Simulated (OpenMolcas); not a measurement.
**A workflow on C**

Aim: a series of 9 runs (ROHF/6-31G*, CASSCF(4,4)/6-31G*, CASPT2(4,4)/6-31G*, CASPT2[IPEA 0](4,4)/6-31G*, SC-NEVPT2(4,4)/6-31G*, PC-NEVPT2(4,4)/6-31G*, MC-PDFT[tPBE](4,4)/6-31G*, MC-PDFT[ftPBE](4,4)/6-31G*, and more) of C. 

Program for the calculation: OpenMolcas 26.06.

34 further runs of the same task are left out: 34 set aside as unsound or not needed.

## 1. The energy at ROHF/6-31G(d) (spherical functions) (run 1)

Contents of step1.input:

```
&GATEWAY
  BasLib=$CurrDir
  Coord
  1
  angstrom
  C        0.000000       0.000000       0.000000
  Basis=6-31Gs
  Group=NoSym

&SEWARD

&SCF
  UHF
  Spin=3
  PrOrbitals=1 1

&RASSCF
  FileOrb=$Project.UnaOrb
  Spin=3
  Nactel=2 0 0
  Inactive=2
  Ras2=2
  OutOrbitals=Canonical
  OrbListing=Nothing
```

The basis set 6-31G* is read from a file made from the Basis Set Exchange's data (not shown).

Command:

```
export MOLCAS_MEM=1860
pymolcas step1.input > step1.log
```

Output:

```text
--- Start Module: gateway ---
[...]
--- Stop Module: gateway /rc=_RC_ALL_IS_WELL_ ---
[...]
      Basis functions           14
[...]
--- Start Module: scf ---
[...]
       Convergence after  19 Iterations
[...]
::    Total SCF energy                                -37.6805766559
[...]
      Total spin, S                                     1.0015693825
[...]
--- Stop Module: scf /rc=_RC_ALL_IS_WELL_ ---
--- Start Module: rasscf ---
[...]
      Number of active orbitals                  2
[...]
      Spin quantum number                      1.0
[...]
      Active orbitals                            2
[...]
      Number of CSFs                             1
[...]
      Number of root(s) required                 1
[...]
      Convergence after  7 iterations
[...]
      printout of CI-coefficients larger than  0.05 for root  1
      energy=     -37.676885
      conf/sym  11     Coeff  Weight
             1  uu   1.00000 1.00000
      Natural orbitals and occupation numbers for root  1
      sym 1:   1.000000   1.000000
      ************************************************************************************************************************
      *                                                    Final results                                                     *
[...]
::    RASSCF root number  1 Total energy:    -37.67688504
[...]
      Total electronic charge=    6.000000
      Total            charge=   -0.000000
[...]
      Dipole Moment (debye):
      Origin of the operator (angstrom)=    0.0000    0.0000    0.0000
                   X=  1.7919E-13               Y= -5.8079E-14               Z=  9.1153E-14           Total=  2.0926E-13
      Quadrupole Moment (debye*angstrom):
[...]
--- Stop Module: rasscf /rc=_RC_ALL_IS_WELL_ ---
[...]
```

Run time: 2.4 s. Hardware: 1 thread of Arm Neoverse V1, shared host; peak memory 0.37 GiB.

## 2. The C atom: a single-point energy at CASSCF(4,4)/6-31G(d) (spherical functions) (run 2)

Contents of step2.inp:

```
* C CASSCF
&GATEWAY
BasLib=$CurrDir
Coord
1
angstrom
C        0.000000       0.000000       0.000000
Basis=6-31Gs
Group=NoSym
&SEWARD
&RASSCF
FileOrb=$CurrDir/step1.RasOrb
Spin=3
Nactel=4 0 0
Inactive=1
Ras2=4
OrbListing=Nothing
OrbAppear=Compact
```

The basis set 6-31G* is read from a file made from the Basis Set Exchange's data (not shown).

Command:

```
export MOLCAS_MEM=1860
pymolcas step2.inp > step2.log
```

Output:

```text
--- Start Module: gateway ---
[...]
--- Stop Module: gateway /rc=_RC_ALL_IS_WELL_ ---
--- Start Module: seward ---
[...]
      Basis functions           14
--- Stop Module: seward /rc=_RC_ALL_IS_WELL_ ---
--- Start Module: rasscf ---
[...]
      Number of active orbitals                  4
[...]
      Spin quantum number                      1.0
[...]
      Active orbitals                            4
[...]
      Number of CSFs                            15
[...]
      Number of root(s) required                 1
[...]
      Convergence after  7 iterations
[...]
      printout of CI-coefficients larger than  0.05 for root  1
      energy=     -37.695762
      conf/sym  1111     Coeff  Weight
             1  2uu0  -0.98848 0.97710
            15  0uu2   0.15134 0.02290
      Natural orbitals and occupation numbers for root  1
      sym 1:   1.954192   1.000000   1.000000   0.045808
      ************************************************************************************************************************
      *                                                    Final results                                                     *
[...]
::    RASSCF root number  1 Total energy:    -37.69576219
[...]
      Total electronic charge=    6.000000
      Total            charge=   -0.000000
[...]
      Dipole Moment (debye):
      Origin of the operator (angstrom)=    0.0000    0.0000    0.0000
                   X=  2.6614E-14               Y= -9.5307E-15               Z=  1.0109E-14           Total=  3.0022E-14
      Quadrupole Moment (debye*angstrom):
[...]
--- Stop Module: rasscf /rc=_RC_ALL_IS_WELL_ ---
[...]
```

Run time: 1.7 s. Hardware: 1 thread of Arm Neoverse V1, shared host; peak memory 0.37 GiB.

Runs 3 to 7 aren't shown in full; the table further down has their settings and results.

## 3. The C atom: a single-point energy at MC-PDFT[ftPBE](4,4)/6-31G(d) (spherical functions) (run 8)

Contents of step8.input:

```
>>> EXPORT MOLCAS_PRINT=2

&GATEWAY
 BasLib=$CurrDir
 Coord
 1
 angstrom
 C        0.000000       0.000000       0.000000
 Basis=6-31Gs
 Group=NoSym

&SEWARD

&RASSCF
 FileOrb=$CurrDir/step2.RasOrb
 Spin=3
 Nactel=4 0 0
 Inactive=1
 Ras2=4
 OrbListing=Nothing
 OrbAppear=Compact

&MCPDFT
 KSDFT=FT:PBE
```

The basis set 6-31G* is read from a file made from the Basis Set Exchange's data (not shown).

Command:

```
export MOLCAS_MEM=1860
pymolcas step8.input > step8.log
```

Output:

```text
--- Start Module: gateway ---
[...]
--- Stop Module: gateway /rc=_RC_ALL_IS_WELL_ ---
[...]
      Basis functions           14
[...]
--- Start Module: rasscf ---
[...]
      Number of active orbitals                  4
[...]
      Spin quantum number                      1.0
[...]
      Active orbitals                            4
[...]
      Number of CSFs                            15
[...]
      Number of root(s) required                 1
[...]
      Convergence after  4 iterations
[...]
      printout of CI-coefficients larger than  0.05 for root  1
      energy=     -37.695762
      conf/sym  1111     Coeff  Weight
             1  2uu0  -0.98848 0.97710
            15  0uu2   0.15134 0.02290
      Natural orbitals and occupation numbers for root  1
      sym 1:   1.954192   1.000000   1.000000   0.045808
      ************************************************************************************************************************
      *                                                    Final results                                                     *
[...]
::    RASSCF root number  1 Total energy:    -37.69576219
[...]
      Total electronic charge=    6.000000
      Total            charge=   -0.000000
[...]
      Dipole Moment (debye):
      Origin of the operator (angstrom)=    0.0000    0.0000    0.0000
                   X=  2.6613E-14               Y= -9.5306E-15               Z=  1.0109E-14           Total=  3.0022E-14
      Quadrupole Moment (debye*angstrom):
[...]
--- Stop Module: rasscf /rc=_RC_ALL_IS_WELL_ ---
--- Start Module: mcpdft ---
[...]
 ###    WARNING: Deprecation warning: KSDF should be replaced                ###
 ###    with FUNC keyword                                                    ###
 ###############################################################################
[...]
::    MCPDFT root number  1 Total energy:    -37.79252284
--- Stop Module: mcpdft /rc=_RC_ALL_IS_WELL_ ---
[...]
```

Run time: 1.9 s. Hardware: 1 thread of Arm Neoverse V1, shared host; peak memory 0.37 GiB.

## 4. The C atom: the energy at MRCI(4,4)/6-31G(d) (spherical functions) (run 9)

Contents of step9.inp:

```
&GATEWAY
  BasLib = $CurrDir
  Coord
  1
  angstrom
  C        0.000000       0.000000       0.000000
  Basis = 6-31Gs
  Group = NoSym

&SEWARD

&RASSCF
  FileOrb = $CurrDir/step2.RasOrb
  Spin = 3
  Nactel = 4 0 0
  Inactive = 1
  Ras2 = 4
  OrbListing = Nothing
  OrbAppear = Compact

&MOTRA
  LumOrb
  Frozen = 1

&GUGA
  Electrons = 4
  Spin = 3
  Inactive = 0
  Active = 4
  CIAll = 1

&MRCI
  SDCI
```

The basis set 6-31G* is read from a file made from the Basis Set Exchange's data (not shown).

Run the same way, it converges to -37.75131 Eh (log not shown).

## 5. The series

| run | level | active rule | inactive | energy (Eh) | dipole moment (D) of the reference | wall time |
| --- | --- | --- | --- | --- | --- | --- |
| 1 | ROHF/6-31G* (spherical functions) | – | – | -37.676885 | 0.00 | 2.4 s |
| 2 | CASSCF(4,4)/6-31G* (spherical functions) | full valence | 1 | -37.695762 | 0.00 | 1.7 s |
| 3 | CASPT2(4,4)/6-31G* (spherical functions) | full valence | 1 | -37.740606 | 0.00 | 1.7 s |
| 4 | CASPT2[IPEA 0](4,4)/6-31G* (spherical functions) | full valence | 1 | -37.744712 | 0.00 | 1.7 s |
| 5 | SC-NEVPT2(4,4)/6-31G* (spherical functions) | full valence | 1 | -37.739409 | 0.00 | 1.7 s |
| 6 | PC-NEVPT2(4,4)/6-31G* (spherical functions) | full valence | 1 | -37.739468 | 0.00 | 1.7 s |
| 7 | MC-PDFT[tPBE](4,4)/6-31G* (spherical functions) | full valence | 1 | -37.781122 | 0.00 | 1.9 s |
| 8 | MC-PDFT[ftPBE](4,4)/6-31G* (spherical functions) | full valence | 1 | -37.792523 | 0.00 | 1.9 s |
| 9 | MRCI(4,4)/6-31G* (spherical functions) | full valence | 1 | -37.751312 | 0.00 | 1.8 s |

## 6. Outcome

```
                                     quantity         value
                  C atom, run 9: total energy  -37.75131 Eh
C atom, run 9: dipole moment (CASSCF density)        0.00 D
```

What this shows: Below the ROHF energy at the same shape and in the same basis (6-31G*): CASSCF(4,4) -18.9 mEh; CASPT2(4,4) -63.7 mEh; CASPT2[IPEA 0](4,4) -67.8 mEh; SC-NEVPT2(4,4) -62.5 mEh; PC-NEVPT2(4,4) -62.6 mEh; MRCI(4,4) -74.4 mEh. Active-space methods hold only the correlation inside their space unless a perturbation or CI step follows. All runs together took 16 s, the longest 2.4 s.
